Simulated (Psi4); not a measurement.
# [SiCl3]+ (SMILES Cl[Si+](Cl)Cl) at TPSS/cc-pVDZ (sweep point 1), part 2 of 2

Psi4 1.11. Earlier steps stand in the parts before.

### Step 3. The triplet at the same level

Contents of run.py:

```python
import psi4

psi4.set_memory('1600 MB')
psi4.set_num_threads(1)
psi4.set_output_file('run.log', False)

molecule = psi4.geometry("""
1 3
Cl    -1.556000    -0.622300     0.990900
Si     0.000000    -0.000100    -0.000100
Cl     1.772000    -0.669600     0.449500
Cl    -0.216000     1.292000    -1.440300
symmetry c1
""")

psi4.set_options({
    'basis': 'cc-pVDZ',
    'reference': 'uks',
    'puream': True,
    'scf_type': 'pk',
    'dft_radial_points': 99,
    'dft_spherical_points': 590,
    'maxiter': 100,
})

e_tot = psi4.energy('tpss', molecule=molecule)
print('E =', round(e_tot, 9))
for k, v in sorted(psi4.core.scalar_variables().items()):
    print(f'{k:45s} {v:18.10f}')
```

On the command line:

```console
$ python run.py
```

run.log:

```text
h
    h
    h

    -----------------------------------------------------------------------

    Memory:     1.5 GiB
    Threads:    1
                ecpint, einsums, f̶o̶r̶t̶e̶, gauxc, gcp, g̶d̶m̶a̶, geometric, g̶p̶u̶_̶d̶f̶c̶c̶,
                i̶n̶t̶e̶g̶r̶a̶t̶o̶r̶x̶x̶, i̶p̶i̶, libefp, m̶d̶i̶, m̶p̶2̶d̶, m̶r̶c̶c̶, ooo,
                o̶p̶e̶n̶f̶e̶r̶m̶i̶o̶n̶p̶s̶i̶4̶, pcmsolver, p̶s̶i̶4̶f̶o̶c̶k̶c̶i̶, p̶s̶i̶x̶a̶s̶,
                p̶y̶e̶i̶n̶s̶u̶m̶s̶, r̶e̶s̶p̶, s̶i̶m̶i̶n̶t̶, s̶n̶s̶m̶p̶2̶,
                v̶2̶r̶d̶m̶_̶c̶a̶s̶s̶c̶f̶

   => Loading Basis Set <=

    Name: CC-PVDZ
    Role: ORBITAL
    Keyword: BASIS

         ---------------------------------------------------------
                                   SCF
                              UKS Reference
                        1 Threads,   1525 MiB Core
         ---------------------------------------------------------

  ==> Geometry <==

    Molecular point group: c1
    Full point group: C1

    Geometry (in Angstrom), charge = 1, multiplicity = 3:

       Center              X                  Y                   Z               Mass
    ------------   -----------------  -----------------  -----------------  -----------------
         CL          -1.556000000000    -0.622305261697     0.990894738303    34.968852682000
         SI           0.000000000000    -0.000105261697    -0.000105261697    27.976926534650
         CL           1.772000000000    -0.669605261697     0.449494738303    34.968852682000
         CL          -0.216000000000     1.291994738303    -1.440305261697    34.968852682000

  Running in c1 symmetry.

  Rotational constants: A =      0.08479  B =      0.08479  C =      0.04239 [cm^-1]
  Rotational constants: A =   2542.00612  B =   2541.86940  C =   1270.96888 [MHz]
  Nuclear repulsion =  330.127150927455659

  Charge       = 1
  Multiplicity = 3
  Electrons    = 64
  Nalpha       = 33
  Nbeta        = 31

  ==> Algorithm <==

  SCF Algorithm Type is PK.
  DIIS enabled.
  MOM disabled.
  Fractional occupation disabled.
  Guess Type is SAD.
  Energy threshold   = 1.00e-06
  Density threshold  = 1.00e-06
  Integral threshold = 1.00e-12

  ==> Primary Basis <==

  Basis Set: CC-PVDZ
    Blend: CC-PVDZ
    Number of shells: 32
    Number of basis functions: 72
    Number of Cartesian functions: 76
    Spherical Harmonics?: true
    Max angular momentum: 2

  ==> DFT Potential <==

   => LibXC <=

    Version 7.1.2

   => Composite Functional: TPSS <=

    TPSS Meta-GGA XC Functional

    Deriv               =              1
    GGA                 =           TRUE
    Meta                =           TRUE

    Exchange Hybrid     =          FALSE
    MP2 Hybrid          =          FALSE

   => Exchange Functionals <=

    1.0000   XC_MGGA_X_TPSS

   => Correlation Functionals <=

    1.0000   XC_MGGA_C_TPSS

   => LibXC Density Thresholds  <==

    XC_MGGA_C_TPSS:  1.00E-15
    XC_MGGA_X_TPSS:  1.00E-15

   => Molecular Quadrature <=

    Radial Scheme          =       TREUTLER
    Pruning Scheme         =           NONE
    Nuclear Scheme         =       TREUTLER

    Blocking Scheme        =         OCTREE
    BS radius alpha        =              1
    Pruning alpha          =              1
    Radial Points          =             99
    Spherical Points       =            590
    Total Points           =         215144
    Total Blocks           =           1651
    Max Points             =            256
    Max Functions          =             72
    Weights Tolerance      =       1.00E-15

  ==> Integral Setup <==

  Using in-core PK algorithm.
   Calculation information:
      Number of atoms:                   4
      Number of AO shells:              32
      Number of primitives:            200
      Number of atomic orbitals:        76
      Number of basis functions:        72

      Integral cutoff                 1.00e-12
      Number of threads:                 1

  Performing in-core PK
  Using 6909012 doubles for integral storage.
  We computed 131709 shell quartets total.
  Whereas there are 139656 unique shell quartets.

  ==> DiskJK: Disk-Based J/K Matrices <==

    J tasked:                  Yes
    K tasked:                   No
    wK tasked:                  No
    Memory [MiB]:              205
    Schwarz Cutoff:          1E-12

  Cached 50.0% of DFT collocation blocks in 0.490 [GiB].

  Minimum eigenvalue in the overlap matrix is 1.7098366236E-02.
  Reciprocal condition number of the overlap matrix is 5.2860258137E-03.
    Using symmetric orthogonalization.

  ==> Pre-Iterations <==

  SCF Guess: Superposition of Atomic Densities via on-the-fly atomic UHF (no occupation information).

   -------------------------
    Irrep   Nso     Nmo
   -------------------------
     A         72      72
   -------------------------
    Total      72      72
   -------------------------

  ==> Iterations <==

                        Total Energy        Delta E     RMS |[F,P]|

   @UKS iter SAD: -1670.57430418457329   -1.67057e+03   0.00000e+00
   @UKS iter   1: -1669.78292260515195    7.91382e-01   2.51957e-03 DIIS/ADIIS
   @UKS iter   2: -1669.77781493033012    5.10767e-03   2.73070e-03 DIIS/ADIIS
   @UKS iter   3: -1669.80034201630792   -2.25271e-02   6.91274e-04 DIIS/ADIIS
   @UKS iter   4: -1669.80160633643936   -1.26432e-03   2.23140e-04 DIIS/ADIIS
   @UKS iter   5: -1669.80127419556175    3.32141e-04   3.08784e-04 DIIS/ADIIS
   @UKS iter   6: -1669.80188336997071   -6.09174e-04   2.22297e-05 DIIS
   @UKS iter   7: -1669.80185230223765    3.10677e-05   8.37455e-05 DIIS
   @UKS iter   8: -1669.80188582031428   -3.35181e-05   2.81209e-06 DIIS
   @UKS iter   9: -1669.80188584599568   -2.56814e-08   1.79196e-06 DIIS
   @UKS iter  10: -1669.80188582618439    1.98113e-08   2.72117e-06 DIIS
   @UKS iter  11: -1669.80188586171994   -3.55355e-08   6.02700e-08 DIIS
  Energy and wave function converged.

  ==> Post-Iterations <==

   Electrons on quadrature grid:
      Nalpha   =   33.0000000677 ; deviation = 6.768e-08
      Nbeta    =   31.0000000783 ; deviation = 7.826e-08
      Ntotal   =   64.0000001459 ; deviation = 1.459e-07

   @Spin Contamination Metric:   5.438567937E-03
   @S^2 Expected:                2.000000000E+00
   @S^2 Observed:                2.005438568E+00
   @S   Expected:                1.000000000E+00
   @S   Observed:                1.000000000E+00

    Orbital Energies [Eh]
    ---------------------

    Alpha Occupied:

       1A   -101.282101     2A   -101.282099     3A   -101.282098
       4A    -65.996078     5A     -9.521592     6A     -9.521591
       7A     -9.521579     8A     -7.298251     9A     -7.298249
      10A     -7.298249    11A     -7.297680    12A     -7.297678
      13A     -7.297675    14A     -7.289067    15A     -7.289065
      16A     -7.289064    17A     -5.421594    18A     -3.798024
      19A     -3.798024    20A     -3.795131    21A     -1.074596
      22A     -1.041950    23A     -1.041950    24A     -0.731271
      25A     -0.644710    26A     -0.644709    27A     -0.593885
      28A     -0.582457    29A     -0.582454    30A     -0.556496
      31A     -0.553483    32A     -0.553483    33A     -0.339756

    Alpha Virtual:

      34A     -0.323081    35A     -0.179895    36A     -0.179886
      37A     -0.045850    38A      0.010238    39A      0.010241
      40A      0.020909    41A      0.020911    42A      0.075713
      43A      0.092843    44A      0.092848    45A      0.129815
      46A      0.289662    47A      0.289667    48A      0.299242
      49A      0.318672    50A      0.318674    51A      0.326951
      52A      0.359773    53A      0.394315    54A      0.394316
      55A      0.410671    56A      0.410810    57A      0.410812
      58A      0.443461    59A      0.462922    60A      0.462936
      61A      0.478497    62A      0.547816    63A      0.549833
      64A      0.559884    65A      0.559898    66A      0.639055
      67A      0.639067    68A      0.852915    69A      0.852923
      70A      1.032167    71A      1.043478    72A      1.043478

    Beta Occupied:

       1A   -101.279429     2A   -101.279427     3A   -101.279426
       4A    -65.992826     5A     -9.519252     6A     -9.519251
       7A     -9.519238     8A     -7.296588     9A     -7.296586
      10A     -7.296584    11A     -7.291739    12A     -7.291738
      13A     -7.291737    14A     -7.286333    15A     -7.286331
      16A     -7.286331    17A     -5.417897    18A     -3.795818
      19A     -3.795818    20A     -3.784759    21A     -1.059425
      22A     -1.026800    23A     -1.026799    24A     -0.712079
      25A     -0.634392    26A     -0.634391    27A     -0.573355
      28A     -0.557640    29A     -0.557637    30A     -0.541806
      31A     -0.541806

    Beta Virtual:

      32A     -0.525152    33A     -0.280399    34A     -0.279239
      35A     -0.161619    36A     -0.161610    37A     -0.028995
      38A      0.018973    39A      0.018976    40A      0.050731
      41A      0.050732    42A      0.101680    43A      0.103269
      44A      0.103273    45A      0.164087    46A      0.303412
      47A      0.303417    48A      0.315921    49A      0.325977
      50A      0.325979    51A      0.345619    52A      0.371715
      53A      0.416541    54A      0.416541    55A      0.433740
      56A      0.433741    57A      0.435229    58A      0.460684
      59A      0.479954    60A      0.479969    61A      0.512079
      62A      0.563170    63A      0.563782    64A      0.571525
      65A      0.571540    66A      0.662700    67A      0.662711
      68A      0.870237    69A      0.870244    70A      1.046198
      71A      1.063217    72A      1.063218

    Final Occupation by Irrep:
              A
    DOCC [    31 ]
    SOCC [     2 ]
    NA   [    33 ]
    NB   [    31 ]

  @UKS Final Energy: -1669.80188586171994

   => Energetics <=

    Nuclear Repulsion Energy =            330.1271509274556593
    One-Electron Energy =               -2949.5427153731379804
    Two-Electron Energy =                1055.1714277276660141
    DFT Exchange-Correlation Energy =    -105.5577491437036599
    Empirical Dispersion Energy =           0.0000000000000000
    VV10 Nonlocal Energy =                  0.0000000000000000
    Total Energy =                      -1669.8018858617199385

  UHF NO Occupations:
  HONO-2 :   31  A 1.9983520
  HONO-1 :   32  A 1.0000000
  HONO-0 :   33  A 1.0000000
  LUNO+0 :   34  A 0.0016480
  LUNO+1 :   35  A 0.0002685
  LUNO+2 :   36  A 0.0002685
  LUNO+3 :   37  A 0.0001605

Computation Completed

Properties will be evaluated at   0.000000,   0.000000,   0.000000 [a0]

Properties computed using the SCF density matrix

 Multipole Moments:

 ------------------------------------------------------------------------------------
     Multipole            Electronic (a.u.)      Nuclear  (a.u.)        Total (a.u.)
 ------------------------------------------------------------------------------------

 L = 1.  Multiply by 2.5417464519 to convert [e a0] to [Debye]
 Dipole X            :          0.0000856            0.0000000            0.0000856
 Dipole Y            :          0.0006716           -0.0000794            0.0005922
 Dipole Z            :          0.0006020           -0.0000794            0.0005226
 Magnitude           :                                                    0.0007944

 ------------------------------------------------------------------------------------

	total time  =         82 seconds =       1.37 minutes
```

The script printed:

```text
E = -1669.801885862
CURRENT ENERGY                                  -1669.8018858617
CURRENT REFERENCE ENERGY                        -1669.8018858617
DD SOLVATION ENERGY                                 0.0000000000
DFT FUNCTIONAL TOTAL ENERGY                     -1669.8018858617
DFT TOTAL ENERGY                                -1669.8018858617
DFT VV10 ENERGY                                     0.0000000000
DFT XC ENERGY                                    -105.5577491437
GRID ELECTRONS ALPHA                               33.0000000677
GRID ELECTRONS BETA                                31.0000000783
GRID ELECTRONS TOTAL                               64.0000001459
NUCLEAR REPULSION ENERGY                          330.1271509275
ONE-ELECTRON ENERGY                             -2949.5427153731
PCM POLARIZATION ENERGY                             0.0000000000
PE ENERGY                                           0.0000000000
SCF ITERATION ENERGY                            -1669.8018858617
SCF ITERATIONS                                     11.0000000000
SCF TOTAL ENERGY                                -1669.8018858617
TWO-ELECTRON ENERGY                              1055.1714277277
XC GRID RADIAL POINTS                              99.0000000000
XC GRID SPHERICAL POINTS                          590.0000000000
XC GRID TOTAL POINTS                           215144.0000000000
```

It took 84 s on 1 thread of AMD EPYC 7R43 (Zen 3), shared host; peak memory 0.84 GiB.

### Step 4. Summary of results

The summary covers parts 1 to 2.

At TPSS/cc-pVDZ (sweep point 1):

```
                                        quantity           value
                           singlet: total energy  -1669.98547 Eh
                            singlet: HOMO energy       -14.18 eV
                            singlet: LUMO energy        -9.12 eV
                          singlet: HOMO–LUMO gap         5.06 eV
                           triplet: total energy  -1669.80189 Eh
     triplet: HOMO energy (highest over α and β)        -9.25 eV
                                   triplet: ⟨S²⟩           2.005
vertical energy of the triplet above the singlet        4.996 eV
```

What this shows: At this shape the triplet lies 5.00 eV (482 kJ/mol) above the singlet.
